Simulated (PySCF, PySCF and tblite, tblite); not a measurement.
# C₆H₁₃N: a scan of pyramidal angle, part 3 of 4

PySCF and tblite. Atoms count from 0. Earlier steps stand in the parts before.

### 14 Couplings, coordinate held at -43.9: B3LYP/pcJ-1+6-31G*

The job: settings as JSON, then the geometry in Å.

```
{"job": {"kind": "j", "xc": "B3LYP", "basis": {"default": "6-31G*", "H": "pcJ-1", "N": "pcJ-1"}, "nuclei": ["H", "N"], "every": 2, "pop": false}, "charge": 0, "multiplicity": 1}
C     -1.941748    -0.892691     1.031634
C     -1.378661    -0.209862    -0.217001
C     -2.290124     0.939751    -0.651659
C      0.002620     0.301667     0.064625
C      1.099661    -0.106018    -0.549666
C      2.478364     0.402430    -0.261974
N      3.396991    -0.734418    -0.041360
H     -2.008250    -0.183358     1.854160
H     -2.936801    -1.285338     0.834284
H     -1.298204    -1.715080     1.336084
H     -1.327225    -0.944239    -1.027304
H     -1.892583     1.426168    -1.539746
H     -3.287726     0.568405    -0.876821
H     -2.371027     1.681636     0.140298
H      0.061598     1.065852     0.830636
H      1.056939    -0.873427    -1.309741
H      2.450421     1.099965     0.588117
H      2.848928     0.948212    -1.138123
H      3.055737    -1.156535     0.824920
H      4.259104    -0.294183     0.285037
```

The program printed:

```text
coarse grid: 15640 points
cycle   1  E = -291.1729505233  dE =  5.512e-01  |g| = 5.621e-01  |ddm| = 3.477e+00
cycle   2  E = -291.1457840991  dE =  2.717e-02  |g| = 6.661e-01  |ddm| = 1.126e+00
cycle   3  E = -291.2567452356  dE = -1.110e-01  |g| = 6.333e-02  |ddm| = 6.149e-01
cycle   4  E = -291.2573200619  dE = -5.748e-04  |g| = 3.375e-02  |ddm| = 7.142e-02
cycle   5  E = -291.2575690634  dE = -2.490e-04  |g| = 7.493e-03  |ddm| = 3.048e-02
cycle   6  E = -291.2575785336  dE = -9.470e-06  |g| = 4.097e-03  |ddm| = 8.844e-03
cycle   7  E = -291.2575827579  dE = -4.224e-06  |g| = 4.834e-04  |ddm| = 3.831e-03
final grid: 148080 points
cycle   8  E = -291.2160089928  dE = -5.556e-05  |g| = 8.156e-03  |ddm| = 2.651e-02
cycle   9  E = -291.2160019842  dE =  7.009e-06  |g| = 9.713e-03  |ddm| = 1.591e-02
cycle  10  E = -291.2160263996  dE = -2.442e-05  |g| = 8.795e-04  |ddm| = 8.923e-03
cycle  11  E = -291.2160265454  dE = -1.458e-07  |g| = 4.295e-04  |ddm| = 1.099e-03
cycle  12  E = -291.2160265893  dE = -4.393e-08  |g| = 1.157e-04  |ddm| = 4.108e-04
cycle  13  E = -291.2160265924  dE = -3.101e-09  |g| = 2.729e-05  |ddm| = 1.186e-04
cycle  14  E = -291.2160265925  dE = -1.633e-10  |g| = 6.281e-06  |ddm| = 2.630e-05
converged SCF energy = -291.2160265925

Indirect spin-spin couplings (Hz)
  i      j    bonds     total        FC       PSO       DSO        SD
  6 N    8 H    6     -0.323    -0.342    -0.046     0.062     0.003
  6 N   14 H    4      0.967     0.904    -0.045     0.080     0.029
  6 N   15 H    3     -1.671    -1.683     0.028    -0.026     0.010
  6 N   16 H    2      1.107     1.021    -0.121     0.147     0.059
  6 N   17 H    2     -2.371    -2.285    -0.184     0.087     0.011
  6 N   18 H    1    -53.315   -49.977    -3.018    -0.221    -0.100
  6 N   19 H    1    -52.840   -49.418    -3.110    -0.206    -0.106
  7 H    8 H    2    -13.596   -13.117     2.073    -2.552         -
  7 H    9 H    2    -13.546   -13.068     2.049    -2.527         -
  7 H   10 H    3     12.715    13.608     1.878    -2.771         -
  7 H   11 H    4     -0.660    -0.187     1.108    -1.581         -
  7 H   12 H    4     -0.422    -0.242     0.417    -0.597         -
  7 H   13 H    4      0.168    -0.235    -0.899     1.302         -
  7 H   14 H    4      0.209    -0.215    -0.844     1.268         -
  7 H   15 H    5     -0.290     0.069     0.760    -1.120         -
  7 H   17 H    6     -0.331    -0.094     0.523    -0.760         -
  8 H    9 H    2    -13.446   -12.934     2.113    -2.625         -
  8 H   10 H    3      3.468     3.520     0.253    -0.306         -
  8 H   11 H    4     -0.431     0.042     1.090    -1.563         -
  8 H   12 H    4      0.179    -0.186    -0.873     1.238         -
  8 H   13 H    4     -0.415    -0.241     0.403    -0.577         -
  8 H   14 H    4     -0.462    -0.011     1.094    -1.544         -
  8 H   15 H    5     -0.668    -0.436     0.539    -0.771         -
  8 H   16 H    6     -0.223     0.022     0.557    -0.801         -
  8 H   17 H    6      0.180     0.452     0.633    -0.904         -
  8 H   18 H    7     -0.185    -0.030     0.208    -0.363         -
  9 H   10 H    3      3.602     3.643     0.236    -0.277         -
  9 H   11 H    4      2.728     3.235     1.305    -1.811         -
  9 H   12 H    4     -0.431     0.041     1.082    -1.554         -
  9 H   13 H    4     -0.648    -0.173     1.107    -1.582         -
  9 H   14 H    4     -0.286    -0.153     0.354    -0.487         -
  9 H   17 H    6     -0.302    -0.065     0.523    -0.759         -
 10 H   11 H    3      3.510     3.560     0.253    -0.303         -
 10 H   12 H    3      3.544     3.592     0.246    -0.294         -
 10 H   13 H    3     12.680    13.573     1.880    -2.774         -
 10 H   14 H    3      9.030     9.994     1.773    -2.736         -
 10 H   16 H    5     -0.306     0.037     0.675    -1.019         -
 11 H   12 H    2    -13.516   -13.003     2.122    -2.635         -
 11 H   13 H    2    -13.589   -13.110     2.060    -2.538         -
 11 H   14 H    4     -0.244    -0.148     0.282    -0.377         -
 12 H   13 H    2    -13.656   -13.179     2.074    -2.550         -
 12 H   14 H    4     -0.430     0.018     1.093    -1.541         -
 12 H   15 H    5     -0.653    -0.417     0.551    -0.787         -
 12 H   17 H    6      0.665     0.891     0.496    -0.722         -
 12 H   18 H    7     -0.189    -0.007     0.411    -0.594         -
 12 H   19 H    7     -0.184    -0.008     0.616    -0.791         -
 13 H   14 H    4      0.227    -0.216    -0.885     1.327         -
 13 H   15 H    5     -0.278     0.088     0.778    -1.145         -
 13 H   17 H    6     -0.221    -0.073     0.279    -0.427         -
 14 H   15 H    3     14.115    15.675     1.543    -3.102         -
 14 H   17 H    4     -2.990    -2.670     0.532    -0.851         -
 14 H   19 H    5     -0.432    -0.261     0.691    -0.862         -
 15 H   16 H    3      9.369    10.374     1.809    -2.815         -
 15 H   17 H    3      3.473     3.648     0.474    -0.648         -
 15 H   18 H    4     -0.281    -0.216     0.388    -0.452         -
 15 H   19 H    4     -0.276    -0.100     1.908    -2.084         -
 16 H   17 H    2    -11.909   -11.420     1.668    -2.157         -
 16 H   18 H    3      3.495     3.649     0.239    -0.393         -
 16 H   19 H    3      3.517     3.638     0.092    -0.213         -
 17 H   18 H    3     16.109    16.678     3.063    -3.632         -
 17 H   19 H    3      2.284     2.422     0.633    -0.772         -
 18 H   19 H    2    -15.592   -16.328     4.190    -3.454         -
```

It took 87 s on 1 thread of Arm Neoverse N1, shared host; peak memory 1.1 GiB.

This run: HOMO -6.66 eV, LUMO 0.53 eV; dipole 1.56 D.

### 15 Couplings, coordinate held at 0.3: B3LYP/pcJ-1+6-31G*

The job: settings as JSON, then the geometry in Å.

```
{"job": {"kind": "j", "xc": "B3LYP", "basis": {"default": "6-31G*", "H": "pcJ-1", "N": "pcJ-1"}, "nuclei": ["H", "N"], "every": 2, "pop": false}, "charge": 0, "multiplicity": 1}
C     -1.938669    -0.926383     0.989513
C     -1.375170    -0.205470    -0.237189
C     -2.302356     0.939069    -0.649928
C     -0.006343     0.328226     0.065855
C      1.111122    -0.053230    -0.528180
C      2.483413     0.474417    -0.190330
N      3.371925    -0.560150     0.256702
H     -2.024495    -0.237021     1.827001
H     -2.925345    -1.330144     0.772101
H     -1.285538    -1.745133     1.282593
H     -1.304558    -0.920192    -1.064055
H     -1.907774     1.450069    -1.525121
H     -3.294122     0.560362    -0.887554
H     -2.395125     1.661594     0.158531
H      0.028050     1.092346     0.833198
H      1.092799    -0.823625    -1.288426
H      2.390450     1.251375     0.579837
H      2.918339     0.935802    -1.083506
H      3.299130    -0.909936     1.188045
H      4.062051    -0.947402    -0.348663
```

The program printed:

```text
coarse grid: 15640 points
cycle   1  E = -291.1643415849  dE =  5.995e-01  |g| = 5.805e-01  |ddm| = 3.500e+00
cycle   2  E = -291.1344660867  dE =  2.988e-02  |g| = 6.937e-01  |ddm| = 1.149e+00
cycle   3  E = -291.2523743839  dE = -1.179e-01  |g| = 5.641e-02  |ddm| = 6.238e-01
cycle   4  E = -291.2528047888  dE = -4.304e-04  |g| = 3.426e-02  |ddm| = 7.530e-02
cycle   5  E = -291.2530667671  dE = -2.620e-04  |g| = 8.002e-03  |ddm| = 3.205e-02
cycle   6  E = -291.2530797730  dE = -1.301e-05  |g| = 3.454e-03  |ddm| = 9.161e-03
cycle   7  E = -291.2530827771  dE = -3.004e-06  |g| = 4.255e-04  |ddm| = 3.405e-03
final grid: 148080 points
cycle   8  E = -291.2116905232  dE = -5.435e-05  |g| = 7.933e-03  |ddm| = 2.540e-02
cycle   9  E = -291.2116839872  dE =  6.536e-06  |g| = 9.419e-03  |ddm| = 1.557e-02
cycle  10  E = -291.2117069118  dE = -2.292e-05  |g| = 9.120e-04  |ddm| = 8.724e-03
cycle  11  E = -291.2117070802  dE = -1.683e-07  |g| = 4.197e-04  |ddm| = 1.165e-03
cycle  12  E = -291.2117071226  dE = -4.237e-08  |g| = 1.112e-04  |ddm| = 3.973e-04
cycle  13  E = -291.2117071254  dE = -2.881e-09  |g| = 2.283e-05  |ddm| = 1.117e-04
cycle  14  E = -291.2117071256  dE = -1.189e-10  |g| = 5.480e-06  |ddm| = 2.516e-05
converged SCF energy = -291.2117071256

Indirect spin-spin couplings (Hz)
  i      j    bonds     total        FC       PSO       DSO        SD
  6 N    8 H    6     -0.338    -0.358    -0.040     0.062    -0.002
  6 N   14 H    4      1.055     0.963     0.000     0.059     0.033
  6 N   15 H    3     -1.080    -1.138     0.076     0.013    -0.032
  6 N   16 H    2     -0.123    -0.076    -0.156     0.101     0.007
  6 N   17 H    2      1.453     1.583    -0.216     0.096    -0.009
  6 N   18 H    1   -100.514   -96.911    -2.848    -0.298    -0.456
  6 N   19 H    1   -101.784   -98.114    -2.896    -0.293    -0.481
  7 H    8 H    2    -13.485   -13.006     2.074    -2.553         -
  7 H    9 H    2    -13.585   -13.109     2.047    -2.523         -
  7 H   10 H    3     12.714    13.608     1.877    -2.770         -
  7 H   11 H    4     -0.648    -0.174     1.111    -1.585         -
  7 H   12 H    4     -0.414    -0.238     0.410    -0.586         -
  7 H   13 H    4      0.171    -0.236    -0.906     1.312         -
  7 H   14 H    4      0.200    -0.215    -0.826     1.241         -
  7 H   15 H    5     -0.287     0.070     0.752    -1.109         -
  7 H   17 H    6     -0.306    -0.065     0.543    -0.784         -
  8 H    9 H    2    -13.342   -12.833     2.114    -2.624         -
  8 H   10 H    3      3.471     3.521     0.252    -0.302         -
  8 H   11 H    4     -0.426     0.047     1.088    -1.562         -
  8 H   12 H    4      0.184    -0.183    -0.879     1.247         -
  8 H   13 H    4     -0.421    -0.245     0.409    -0.585         -
  8 H   14 H    4     -0.491    -0.042     1.091    -1.540         -
  8 H   15 H    5     -0.670    -0.438     0.537    -0.769         -
  8 H   16 H    6     -0.233     0.010     0.567    -0.810         -
  8 H   18 H    7     -0.179    -0.023     0.297    -0.453         -
  8 H   19 H    7     -0.154     0.009     0.576    -0.740         -
  9 H   10 H    3      3.592     3.634     0.240    -0.282         -
  9 H   11 H    4      2.740     3.247     1.306    -1.813         -
  9 H   12 H    4     -0.413     0.060     1.084    -1.557         -
  9 H   13 H    4     -0.648    -0.173     1.106    -1.581         -
  9 H   14 H    4     -0.304    -0.159     0.377    -0.522         -
  9 H   17 H    6     -0.285    -0.057     0.517    -0.746         -
 10 H   11 H    3      3.556     3.604     0.251    -0.299         -
 10 H   12 H    3      3.445     3.499     0.259    -0.314         -
 10 H   13 H    3     12.649    13.544     1.880    -2.774         -
 10 H   14 H    3      8.895     9.854     1.770    -2.730         -
 10 H   16 H    5     -0.280     0.053     0.678    -1.012         -
 11 H   12 H    2    -13.436   -12.926     2.124    -2.634         -
 11 H   13 H    2    -13.571   -13.095     2.060    -2.536         -
 11 H   14 H    4     -0.225    -0.143     0.257    -0.340         -
 12 H   13 H    2    -13.550   -13.075     2.075    -2.550         -
 12 H   14 H    4     -0.397     0.050     1.091    -1.537         -
 12 H   15 H    5     -0.647    -0.407     0.562    -0.803         -
 12 H   17 H    6      0.534     0.761     0.508    -0.734         -
 12 H   18 H    7     -0.176     0.003     0.466    -0.645         -
 12 H   19 H    7     -0.181    -0.012     0.559    -0.728         -
 13 H   14 H    4      0.247    -0.215    -0.923     1.385         -
 13 H   15 H    5     -0.283     0.085     0.783    -1.151         -
 13 H   17 H    6     -0.206    -0.048     0.318    -0.477         -
 13 H   19 H    7     -0.153     0.000     0.590    -0.743         -
 14 H   15 H    3     13.641    15.210     1.530    -3.099         -
 14 H   17 H    4     -2.290    -1.944     0.630    -0.976         -
 15 H   16 H    3      9.416    10.392     1.820    -2.795         -
 15 H   17 H    3      3.890     3.990     0.414    -0.515         -
 15 H   18 H    4     -0.271    -0.076     1.035    -1.230         -
 15 H   19 H    4     -0.160    -0.133     0.285    -0.312         -
 16 H   17 H    2    -15.642   -15.130     1.626    -2.139         -
 16 H   18 H    3      3.984     4.074     0.669    -0.759         -
 16 H   19 H    3      7.489     7.920     2.977    -3.408         -
 17 H   18 H    3     12.237    12.653     3.390    -3.806         -
 17 H   19 H    3      8.015     7.975     0.402    -0.362         -
 18 H   19 H    2     11.095     9.841     7.503    -6.249         -
```

Wall time 93 s (1 thread of Arm Neoverse N1, shared host); peak memory 1.1 GiB.

In short: HOMO -5.69 eV, LUMO 0.80 eV; dipole 0.49 D.

### 16 Couplings, coordinate held at 44: B3LYP/pcJ-1+6-31G*

The job: settings as JSON, then the geometry in Å.

```
{"job": {"kind": "j", "xc": "B3LYP", "basis": {"default": "6-31G*", "H": "pcJ-1", "N": "pcJ-1"}, "nuclei": ["H", "N"], "every": 2, "pop": false}, "charge": 0, "multiplicity": 1}
C     -1.877002    -0.942688     1.005076
C     -1.310412    -0.226386    -0.222851
C     -2.248444     0.901266    -0.658144
C      0.043167     0.336612     0.088717
C      1.165621     0.004977    -0.526730
C      2.515810     0.564114    -0.190256
N      3.459754    -0.450707     0.317151
H     -1.981510    -0.245764     1.834042
H     -2.856053    -1.360977     0.781346
H     -1.217827    -1.750665     1.315541
H     -1.219076    -0.947392    -1.042423
H     -1.853354     1.407026    -1.536464
H     -3.232893     0.505677    -0.898173
H     -2.356498     1.631807     0.141063
H      0.061166     1.081800     0.874345
H      1.155577    -0.744039    -1.311179
H      2.424627     1.343597     0.570622
H      2.968545     1.009933    -1.082653
H      2.951032    -0.889447     1.087787
H      3.420564    -1.193852    -0.384219
```

The program printed:

```text
coarse grid: 15640 points
cycle   1  E = -291.1750258088  dE =  5.529e-01  |g| = 5.568e-01  |ddm| = 3.474e+00
cycle   2  E = -291.1515169403  dE =  2.351e-02  |g| = 6.506e-01  |ddm| = 1.145e+00
cycle   3  E = -291.2569545353  dE = -1.054e-01  |g| = 7.426e-02  |ddm| = 6.193e-01
cycle   4  E = -291.2577768851  dE = -8.223e-04  |g| = 4.135e-02  |ddm| = 9.020e-02
cycle   5  E = -291.2581748536  dE = -3.980e-04  |g| = 1.029e-02  |ddm| = 3.988e-02
cycle   6  E = -291.2581960695  dE = -2.122e-05  |g| = 4.422e-03  |ddm| = 1.154e-02
cycle   7  E = -291.2582008779  dE = -4.808e-06  |g| = 4.630e-04  |ddm| = 4.225e-03
final grid: 148080 points
cycle   8  E = -291.2168598734  dE = -5.860e-05  |g| = 8.173e-03  |ddm| = 2.999e-02
cycle   9  E = -291.2168534416  dE =  6.432e-06  |g| = 9.565e-03  |ddm| = 1.624e-02
cycle  10  E = -291.2168774879  dE = -2.405e-05  |g| = 9.637e-04  |ddm| = 9.120e-03
cycle  11  E = -291.2168776739  dE = -1.860e-07  |g| = 4.632e-04  |ddm| = 1.237e-03
cycle  12  E = -291.2168777270  dE = -5.301e-08  |g| = 9.650e-05  |ddm| = 4.232e-04
cycle  13  E = -291.2168777291  dE = -2.141e-09  |g| = 2.652e-05  |ddm| = 1.056e-04
cycle  14  E = -291.2168777293  dE = -1.676e-10  |g| = 6.415e-06  |ddm| = 2.834e-05
converged SCF energy = -291.2168777293

Indirect spin-spin couplings (Hz)
  i      j    bonds     total        FC       PSO       DSO        SD
  6 N   15 H    3     -0.290    -0.331    -0.019     0.050     0.009
  6 N   16 H    2     -3.454    -3.377    -0.165     0.087     0.000
  6 N   17 H    2     -3.600    -3.525    -0.177     0.090     0.010
  6 N   18 H    1    -53.677   -50.367    -2.975    -0.221    -0.113
  6 N   19 H    1    -53.504   -50.055    -3.101    -0.222    -0.125
  7 H    8 H    2    -13.686   -13.204     2.070    -2.552         -
  7 H    9 H    2    -13.604   -13.127     2.047    -2.524         -
  7 H   10 H    3     12.698    13.592     1.876    -2.769         -
  7 H   11 H    4     -0.652    -0.177     1.111    -1.586         -
  7 H   12 H    4     -0.416    -0.241     0.404    -0.579         -
  7 H   13 H    4      0.172    -0.234    -0.905     1.310         -
  7 H   14 H    4      0.215    -0.217    -0.864     1.296         -
  7 H   15 H    5     -0.295     0.066     0.760    -1.121         -
  7 H   17 H    6     -0.305    -0.058     0.546    -0.793         -
  8 H    9 H    2    -13.466   -12.956     2.112    -2.622         -
  8 H   10 H    3      3.420     3.474     0.254    -0.308         -
  8 H   11 H    4     -0.425     0.047     1.086    -1.558         -
  8 H   12 H    4      0.179    -0.191    -0.885     1.256         -
  8 H   13 H    4     -0.426    -0.248     0.410    -0.588         -
  8 H   14 H    4     -0.465    -0.017     1.088    -1.536         -
  8 H   15 H    5     -0.639    -0.404     0.542    -0.778         -
  8 H   16 H    6     -0.220     0.027     0.568    -0.815         -
  8 H   18 H    7     -0.205    -0.043     0.177    -0.339         -
  8 H   19 H    7     -0.201    -0.032     0.345    -0.514         -
  9 H   10 H    3      3.590     3.637     0.242    -0.289         -
  9 H   11 H    4      2.768     3.275     1.305    -1.812         -
  9 H   12 H    4     -0.417     0.056     1.083    -1.556         -
  9 H   13 H    4     -0.659    -0.184     1.106    -1.580         -
  9 H   14 H    4     -0.287    -0.159     0.343    -0.471         -
  9 H   17 H    6     -0.288    -0.054     0.518    -0.752         -
  9 H   18 H    7      0.155     0.005    -0.814     0.965         -
 10 H   11 H    3      3.614     3.659     0.244    -0.289         -
 10 H   12 H    3      3.405     3.462     0.261    -0.319         -
 10 H   13 H    3     12.648    13.542     1.880    -2.773         -
 10 H   14 H    3      9.029     9.995     1.770    -2.736         -
 10 H   16 H    5     -0.322     0.023     0.679    -1.024         -
 10 H   17 H    5     -0.173     0.023     0.413    -0.608         -
 11 H   12 H    2    -13.466   -12.950     2.122    -2.637         -
 11 H   13 H    2    -13.639   -13.159     2.055    -2.534         -
 11 H   14 H    4     -0.252    -0.147     0.300    -0.405         -
 11 H   18 H    7     -0.153     0.005     0.343    -0.501         -
 12 H   13 H    2    -13.651   -13.170     2.073    -2.553         -
 12 H   14 H    4     -0.399     0.049     1.091    -1.539         -
 12 H   15 H    5     -0.679    -0.440     0.553    -0.791         -
 12 H   16 H    6     -0.178     0.063     0.549    -0.790         -
 12 H   17 H    6      0.572     0.804     0.512    -0.744         -
 12 H   18 H    7     -0.215    -0.024     0.387    -0.578         -
 12 H   19 H    7     -0.199    -0.018     0.410    -0.591         -
 13 H   14 H    4      0.238    -0.216    -0.910     1.364         -
 13 H   15 H    5     -0.287     0.079     0.772    -1.138         -
 13 H   17 H    6     -0.208    -0.041     0.324    -0.491         -
 13 H   19 H    7     -0.176     0.006     0.465    -0.646         -
 14 H   15 H    3     13.597    15.161     1.528    -3.092         -
 14 H   17 H    4     -2.171    -1.786     0.676    -1.061         -
 14 H   18 H    5      0.213     0.251    -0.352     0.314         -
 14 H   19 H    5     -0.249     0.065     0.889    -1.202         -
 15 H   16 H    3      9.824    10.842     1.797    -2.814         -
 15 H   17 H    3      4.131     4.242     0.352    -0.463         -
 15 H   18 H    4     -0.401    -0.239     0.329    -0.491         -
 16 H   17 H    2    -14.347   -13.819     1.670    -2.198         -
 16 H   18 H    3      3.154     3.251     0.501    -0.598         -
 16 H   19 H    3     15.595    16.178     3.026    -3.609         -
 17 H   18 H    3     16.307    16.883     3.065    -3.640         -
 17 H   19 H    3      2.606     2.701     0.617    -0.712         -
 18 H   19 H    2    -15.543   -16.345     4.082    -3.279         -
```

Wall time 88 s (1 thread of Arm Neoverse N1, shared host); peak memory 1.1 GiB.

This run: HOMO -6.48 eV, LUMO 0.43 eV; dipole 1.92 D.

(Continued in part 4 of 4.)
